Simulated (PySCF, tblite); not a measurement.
# C₇H₇BF₂: geometry, infrared bands and NMR shifts

Wanted: the infrared bands and NMR shifts of C₇H₇BF₂ (`CC#CB(F)C1=CC[C@@H]1F`), by calculation.

The runs use tblite 0.8.0 and PySCF 2.14.0, with density-fitted response routines of our own; the level of theory stands in each step. All values are computed, except where a source is named. Atoms are numbered from 0 throughout.

### 1 The starting structure

17 atoms, charge 0, multiplicity 1; geometry from: force field or distance geometry start.

Bonds of the start (Å): C0–C1 1.49, C1–C2 1.20, C2–B3 1.54, B3–F4 1.44, B3–C5 1.57, C5–C6 1.30, C6–C7 1.45, C7–C8 1.48, C8–F9 1.38, C8–C5 1.46, C0–H10 1.10, C0–H11 1.09, C0–H12 1.12, C6–H13 1.11, C7–H14 1.14, C7–H15 1.11, C8–H16 1.12.

### 2 Geometry optimisation with GFN2-xTB

Job settings and geometry (Å):

```
{"job": {"kind": "relax", "xc": "GFN2-xTB", "basis": "xTB"}, "charge": 0, "multiplicity": 1}
C      3.800300    -0.568600    -0.703100
C      2.539500    -0.047100    -0.096100
C      1.534700     0.363400     0.412100
B      0.244100     0.925200     1.041900
F      0.202800     2.153900     1.799800
C     -1.135900     0.333400     0.590200
C     -1.972100    -0.522200     1.091600
C     -2.919600    -0.418200    -0.006800
C     -1.964900     0.552900    -0.585400
F     -1.360500     0.022000    -1.705400
H      4.502500    -0.915500     0.062300
H      3.506800    -1.310700    -1.449700
H      4.305500     0.275800    -1.237100
H     -1.946900    -1.112500     2.027700
H     -3.897800     0.036700     0.362500
H     -3.098100    -1.351300    -0.586300
H     -2.347400     1.594700    -0.729100
```

Run with:

```console
OMP_NUM_THREADS=1 python probes_run.py task.json out
```

This one command runs all jobs of the session in turn.

The log of the run:

```text
step      E/eV     max force
  0    -793.40767    4.162
  1    -793.71402    5.017
  2    -793.96003    2.646
  3    -794.03082    2.526
  4    -794.10062    0.534
  5    -794.14344    0.419
  6    -794.16959    0.452
  7    -794.17708    0.227
  8    -794.18265    0.170
  9    -794.18555    0.152
 10    -794.18749    0.107
 11    -794.18885    0.085
 12    -794.19010    0.117
 13    -794.19117    0.102
 14    -794.19216    0.089
 15    -794.19317    0.074
 16    -794.19428    0.126
 17    -794.19542    0.126
 18    -794.19651    0.071
 19    -794.19760    0.076
 20    -794.19878    0.082
 21    -794.20008    0.114
 22    -794.20138    0.092
 23    -794.20258    0.076
 24    -794.20359    0.068
 25    -794.20431    0.063
 26    -794.20478    0.056
 27    -794.20510    0.044
 28    -794.20539    0.039
 29    -794.20565    0.040
 30    -794.20587    0.046
 31    -794.20608    0.042
 32    -794.20632    0.037
 33    -794.20664    0.046
 34    -794.20698    0.044
 35    -794.20731    0.046
 36    -794.20763    0.041
 37    -794.20794    0.045
 38    -794.20818    0.037
 39    -794.20834    0.031
 40    -794.20845    0.032
 41    -794.20857    0.034
 42    -794.20871    0.033
 43    -794.20883    0.021
 44    -794.20889    0.015
 45    -794.20892    0.017
 46    -794.20898    0.020
 47    -794.20906    0.030
 48    -794.20919    0.033
 49    -794.20935    0.028
 50    -794.20955    0.034
 51    -794.20982    0.050
 52    -794.21025    0.067
 53    -794.21083    0.080
 54    -794.21151    0.074
 55    -794.21229    0.077
 56    -794.21325    0.098
 57    -794.21338    0.310
 58    -794.21535    0.110
 59    -794.21653    0.088
 60    -794.21866    0.161
 61    -794.21918    0.070
 62    -794.21989    0.080
 63    -794.22136    0.205
 64    -794.22270    0.082
 65    -794.22387    0.074
 66    -794.22467    0.168
 67    -794.22585    0.131
 68    -794.22649    0.110
 69    -794.22874    0.165
 70    -794.23075    0.094
 71    -794.23225    0.105
 72    -794.23570    0.143
 73    -794.23832    0.181
 74    -794.24233    0.203
 75    -794.25060    0.192
 76    -794.25482    0.213
 77    -794.26154    0.320
 78    -794.26519    0.421
 79    -794.27270    0.369
 80    -794.27962    0.295
 81    -794.28856    0.224
 82    -794.29321    0.300
 83    -794.29554    0.176
 84    -794.29637    0.265
 85    -794.29948    0.138
 86    -794.30136    0.082
 87    -794.30456    0.094
 88    -794.30744    0.167
 89    -794.30951    0.104
 90    -794.31178    0.125
 91    -794.31364    0.108
 92    -794.31506    0.106
 93    -794.31532    0.234
 94    -794.31742    0.137
 95    -794.31841    0.087
 96    -794.31939    0.089
 97    -794.32030    0.071
 98    -794.32097    0.085
 99    -794.32168    0.109
100    -794.32245    0.095
101    -794.32328    0.076
102    -794.32411    0.097
103    -794.32477    0.065
104    -794.32533    0.079
105    -794.32579    0.070
106    -794.32623    0.064
107    -794.32656    0.080
108    -794.32682    0.052
109    -794.32698    0.034
110    -794.32712    0.027
111    -794.32728    0.031
112    -794.32744    0.028
113    -794.32759    0.035
114    -794.32775    0.030
115    -794.32796    0.035
116    -794.32827    0.049
117    -794.32872    0.071
118    -794.32935    0.073
119    -794.33002    0.075
120    -794.33066    0.081
121    -794.33130    0.077
122    -794.33198    0.085
123    -794.33300    0.148
124    -794.33429    0.129
125    -794.33690    0.075
126    -794.33748    0.056
127    -794.33848    0.063
128    -794.33896    0.054
129    -794.33938    0.068
130    -794.33972    0.062
131    -794.34000    0.056
132    -794.34027    0.055
133    -794.34054    0.050
134    -794.34090    0.056
135    -794.34136    0.053
136    -794.34188    0.041
137    -794.34234    0.079
138    -794.34272    0.030
139    -794.34306    0.032
140    -794.34328    0.041
141    -794.34342    0.033
142    -794.34352    0.026
143    -794.34359    0.020
144    -794.34366    0.020
145    -794.34376    0.024
146    -794.34387    0.026
147    -794.34399    0.023
148    -794.34408    0.019
149    -794.34415    0.018
150    -794.34419    0.014
151    -794.34424    0.017
152    -794.34428    0.014
153    -794.34431    0.010
154    -794.34432    0.008
```

Along the way: (not every step is listed)

```tsv
step	energy from step 0 (eV)	largest force (eV/Å)
0	0.0000	4.1618
1	-0.3063	5.0170
2	-0.5524	2.6458
3	-0.6231	2.5260
4	-0.6929	0.5342
5	-0.7358	0.4187
6	-0.7619	0.4524
7	-0.7694	0.2271
8	-0.7750	0.1704
22	-0.7937	0.0919
36	-0.8000	0.0409
50	-0.8019	0.0342
64	-0.8150	0.0822
78	-0.8575	0.4210
92	-0.9074	0.1057
106	-0.9186	0.0638
120	-0.9230	0.0808
134	-0.9332	0.0560
148	-0.9364	0.0190
149	-0.9365	0.0177
150	-0.9365	0.0136
151	-0.9366	0.0173
152	-0.9366	0.0142
153	-0.9366	0.0105
154	-0.9366	0.0083
```

Distances of close pairs at the start and the end, largest changes first:

```tsv
bond	before (Å)	after (Å)	change (Å)
B3–F4	1.444	1.331	-0.113
C7–C8	1.480	1.548	+0.068
C5–C8	1.455	1.519	+0.064
C0–C1	1.493	1.441	-0.052
C7–H14	1.140	1.090	-0.051
C5–C6	1.297	1.347	+0.050
C6–C7	1.454	1.498	+0.044
C2–B3	1.542	1.508	-0.034
```

The final coordinates are the input of the step that follows.

### 3 Harmonic vibrations with GFN2-xTB

Job settings and geometry (Å):

```
{"job": {"kind": "ir", "xc": "GFN2-xTB", "basis": "xTB"}, "charge": 0, "multiplicity": 1}
C      3.704409    -0.074396    -0.993784
C      2.540042     0.078651    -0.157953
C      1.561817     0.208929     0.538737
B      0.316577     0.344447     1.377697
F      0.415052     0.626263     2.674919
C     -1.097793     0.165797     0.772899
C     -2.359631     0.232001     1.240277
C     -3.015947    -0.163704    -0.047213
C     -1.580973    -0.171905    -0.627180
F     -1.171172    -1.378778    -1.137717
H      4.523891    -0.505571    -0.419497
H      3.474765    -0.724328    -1.837822
H      4.013643     0.900653    -1.370927
H     -2.778162     0.492576     2.195561
H     -3.708256     0.552804    -0.488229
H     -3.474339    -1.151182    -0.037487
H     -1.370920     0.579774    -1.393268
```

The log of the run:

```text
mode    cm-1     km/mol
  1      23.9      0.20
  2      30.4      4.17
  3      44.7      2.07
  4     103.7      0.58
  5     138.5      0.60
  6     152.8      0.14
  7     204.8      2.46
  8     277.9      3.21
  9     304.5      1.36
 10     346.7      0.84
 11     391.2      1.47
 12     418.6     15.04
 13     477.4     27.09
 14     524.4     10.54
 15     612.5     44.64
 16     740.2     17.98
 17     822.9     49.82
 18     885.7     95.27
 19     949.9     19.62
 20     977.9     12.43
 21    1004.3     11.72
 22    1004.6     18.78
 23    1020.9     11.87
 24    1056.0     55.19
 25    1080.2     64.11
 26    1133.3     40.82
 27    1141.5     41.64
 28    1187.8     10.42
 29    1236.6     22.50
 30    1256.2    105.94
 31    1279.4    182.61
 32    1292.1     98.84
 33    1380.4      0.93
 34    1430.9     13.06
 35    1441.1      9.12
 36    1444.0      8.83
 37    1621.6    169.48
 38    2318.3    407.91
 39    2938.0     35.68
 40    2987.8     35.20
 41    3001.6     14.33
 42    3007.1     15.89
 43    3008.3     17.84
 44    3011.5     19.23
 45    3124.5     29.73
```

Which atoms move in the most intense modes:

```tsv
cm⁻¹	km/mol	atoms
886	95.3	B3 29 %, C7 14 %, C0 12 %, H14 12 %
1056	55.2	H15 23 %, C8 19 %, H16 10 %
1080	64.1	C8 21 %, H15 17 %, H14 11 %
1256	105.9	C5 31 %, B3 21 %, H16 14 %
1279	182.6	B3 51 %, C2 12 %, C1 12 %
1292	98.8	H16 57 %, C8 25 %
1622	169.5	C5 55 %, C6 39 %
2318	407.9	C1 52 %, C2 47 %
```

### 4 NMR shieldings: PBE0/pcSseg-1

The job, as its differences from that of step 3:

```diff
@@ -1,2 +1,2 @@
-{"job": {"kind": "ir", "xc": "GFN2-xTB", "basis": "xTB"}, "charge": 0, "multiplicity": 1}
+{"job": {"kind": "nmr", "xc": "PBE0", "basis": "pcSseg-1"}, "charge": 0, "multiplicity": 1}
 C      3.704409    -0.074396    -0.993784
```

Level: GIAO PBE0/pcSseg-1 NMR shielding, non-relativistic, gas phase.

The log of the run:

```text
coarse grid: 15200 points
cycle   1  E = -494.6870587171  dE =  1.479e+00  |g| = 7.054e-01  |ddm| = 4.121e+00
cycle   2  E = -494.6244894122  dE =  6.257e-02  |g| = 9.642e-01  |ddm| = 1.244e+00
cycle   3  E = -494.7780939412  dE = -1.536e-01  |g| = 1.594e-01  |ddm| = 7.336e-01
cycle   4  E = -494.7830553999  dE = -4.961e-03  |g| = 7.556e-02  |ddm| = 1.718e-01
cycle   5  E = -494.7843298661  dE = -1.274e-03  |g| = 2.794e-02  |ddm| = 6.923e-02
cycle   6  E = -494.7845022424  dE = -1.724e-04  |g| = 3.316e-03  |ddm| = 2.311e-02
cycle   7  E = -494.7845042772  dE = -2.035e-06  |g| = 1.115e-03  |ddm| = 3.387e-03
final grid: 150480 points
cycle   8  E = -494.8547441051  dE = -5.349e-05  |g| = 7.930e-03  |ddm| = 4.266e-02
cycle   9  E = -494.8547368081  dE =  7.297e-06  |g| = 1.003e-02  |ddm| = 1.441e-02
cycle  10  E = -494.8547591881  dE = -2.238e-05  |g| = 1.599e-03  |ddm| = 7.826e-03
cycle  11  E = -494.8547596582  dE = -4.701e-07  |g| = 5.735e-04  |ddm| = 1.715e-03
cycle  12  E = -494.8547597277  dE = -6.955e-08  |g| = 2.387e-04  |ddm| = 5.377e-04
cycle  13  E = -494.8547597396  dE = -1.192e-08  |g| = 4.713e-05  |ddm| = 1.889e-04
cycle  14  E = -494.8547597401  dE = -4.611e-10  |g| = 1.888e-05  |ddm| = 4.953e-05
converged SCF energy = -494.8547597401

GIAO shielding tensors (ppm)
atom      isotropic    diamagn.    paramagn.     s11        s22        s33       span
  0 C      180.643     252.461     -71.818    172.084    173.783    196.062     23.978
  1 C       68.011     275.541    -207.531    -24.014     -1.771    229.819    253.833
  2 C       96.076     257.297    -161.221      8.862     11.474    267.891    259.029
  3 B       70.735     193.930    -123.195     40.867     77.744     93.593     52.725
  4 F      223.892     466.397    -242.505     34.221    160.626    476.829    442.607
  5 C       24.076     254.746    -230.670    -90.260     24.459    138.028    228.288
  6 C       17.500     255.878    -238.378   -107.335     -0.880    160.713    268.048
  7 C      143.715     259.889    -116.174    132.196    143.689    155.260     23.064
  8 C       96.228     238.089    -141.861     61.734     82.938    144.014     82.280
  9 F      368.211     475.831    -107.620    351.116    375.472    378.045     26.929
 10 H       29.528      25.398       4.129     24.552     27.642     36.388     11.836
 11 H       29.433      30.918      -1.485     24.324     28.240     35.735     11.411
 12 H       29.532      27.642       1.890     24.923     27.586     36.085     11.162
 13 H       24.219      32.506      -8.287     21.871     24.473     26.312      4.441
 14 H       28.716      29.450      -0.734     25.713     26.938     33.497      7.784
 15 H       28.840      29.946      -1.105     26.096     27.559     32.866      6.770
 16 H       26.093      30.091      -3.998     23.622     25.303     29.353      5.731
```

It took 34 s on 1 thread of Arm Neoverse V2, shared host; peak memory 0.9 GiB.

The references, computed at this level on geometries of the same kind, shield at (ppm): ¹H TMS 31.72, ¹³C TMS 186.9, ¹⁹F CFCl3 170.9, ¹¹B BF3·OEt2 100.1. Their shielding less the atom's gives the shift. The references are single molecules in the gas phase, so shifts against H2O, NH3, PH3, H3PO4 or CFCl3 are not on the usual liquid scales and can be off by tens of ppm. Atoms listed in one row are averaged.

```tsv
atoms	environment	σ (ppm)	δ (ppm)	δ scaled to CDCl3
C6	alkene CH	17.5	169.4	163.4
C5	fully substituted alkene carbon	24.1	162.8	157.0
C1	alkyne carbon	68.0	118.9	114.1
C2	alkyne carbon	96.1	90.8	86.8
C8	allylic sp3 CH bonded to F	96.2	90.7	86.6
C7	allylic sp3 CH2	143.7	43.2	40.3
C0	propargylic methyl carbon	180.6	6.3	4.2
H13	hydrogen on an alkene CH	24.22	7.50	7.17
H16	hydrogen on an allylic sp3 CH bonded to F	26.09	5.62	5.41
H14	hydrogen on an allylic sp3 CH2	28.72	3.00	2.93
H15	hydrogen on an allylic sp3 CH2	28.84	2.88	2.82
H10, H11, H12	hydrogen on a propargylic methyl carbon	29.50	2.22	2.20
B3	boron bonded to 2 C, F	70.7	29.3	–
F4	fluorine bonded to B	223.9	-52.9	–
F9	fluorine on an sp3 carbon	368.2	-197.3	–
```

The scaled column applies a straight-line fit of computed shieldings to shifts measured in CDCl3, and one for carbons that bear F (root-mean-square error 0.16 ppm for H, 1.9 ppm for C).

The run also stored atomic charges by several schemes (e):

```tsv
atoms	Mulliken	IAO	Hirshfeld	ESP fit
C0	-0.16	-0.44	-0.09	-0.55
C1	-0.22	0.04	0.00	0.32
C2	-0.21	-0.21	-0.15	-0.60
B3	0.62	0.46	0.22	0.76
F4	-0.29	-0.31	-0.14	-0.32
C5	-0.29	-0.18	-0.10	-0.38
C6	-0.13	-0.07	0.00	0.03
C7	-0.14	-0.29	-0.08	-0.25
C8	0.20	0.19	0.06	0.30
F9	-0.33	-0.32	-0.13	-0.25
```

Mayer bond orders: C0–C1 1.18, C1–C2 2.53, C2–B3 1.05, B3–F4 1.16, B3–C5 0.95, C5–C6 1.70, C6–C7 1.05, C7–C8 1.03, C8–F9 0.89, C8–C5 1.00.

Ring of atoms C5, C6, C7, C8: NICS(0) 2.5, NICS(1) -2.8, NICS(1)zz 1.6 ppm (means of both faces; NICS(1) differs between them: -4.3 and -1.3).

The two faces differ (NICS(1)zz -1.1 and 4.3 ppm).

### 5 Summary of results

| quantity | value |
| --- | --- |
| strongest single infrared mode (GFN2-xTB) | 2318 cm⁻¹, 408 km/mol |
| zero-point energy (GFN2-xTB) | 75.5 kcal/mol |
| ¹³C shifts against TMS (PBE0/pcSseg-1) | 169.4, 162.8, 118.9, 90.8, 90.7, 43.2, 6.3 ppm |
| ¹H shifts against TMS (PBE0/pcSseg-1, means over atoms taken as alike) | 7.50, 5.62, 3.00, 2.88, 2.22 ppm |
| ¹¹B shifts against BF3·OEt2 (PBE0/pcSseg-1) | 29.3 ppm |
| ¹⁹F shifts against CFCl3 (PBE0/pcSseg-1) | -52.9, -197.3 ppm |

In words: Relaxing lowered the energy by 0.937 eV in 154 steps; the close pair that moved most is B3–F4, from 1.444 to 1.331 Å. All 45 modes are real, so the xTB geometry is a minimum. The strongest single mode, at 2318 cm⁻¹, moves mainly C1 and C2. Unscaled tight-binding wavenumbers are off by several per cent, some by more. Its intensities can rank the bands wrongly. H13 (hydrogen on an alkene CH) lies farthest downfield among hydrogen, at 7.50 ppm; attached to an sp2 carbon and in the plane of the double bond. At PBE0/pcSseg-1: Shielding is most anisotropic at F4 (span 443 ppm, paramagnetic term -243 ppm).
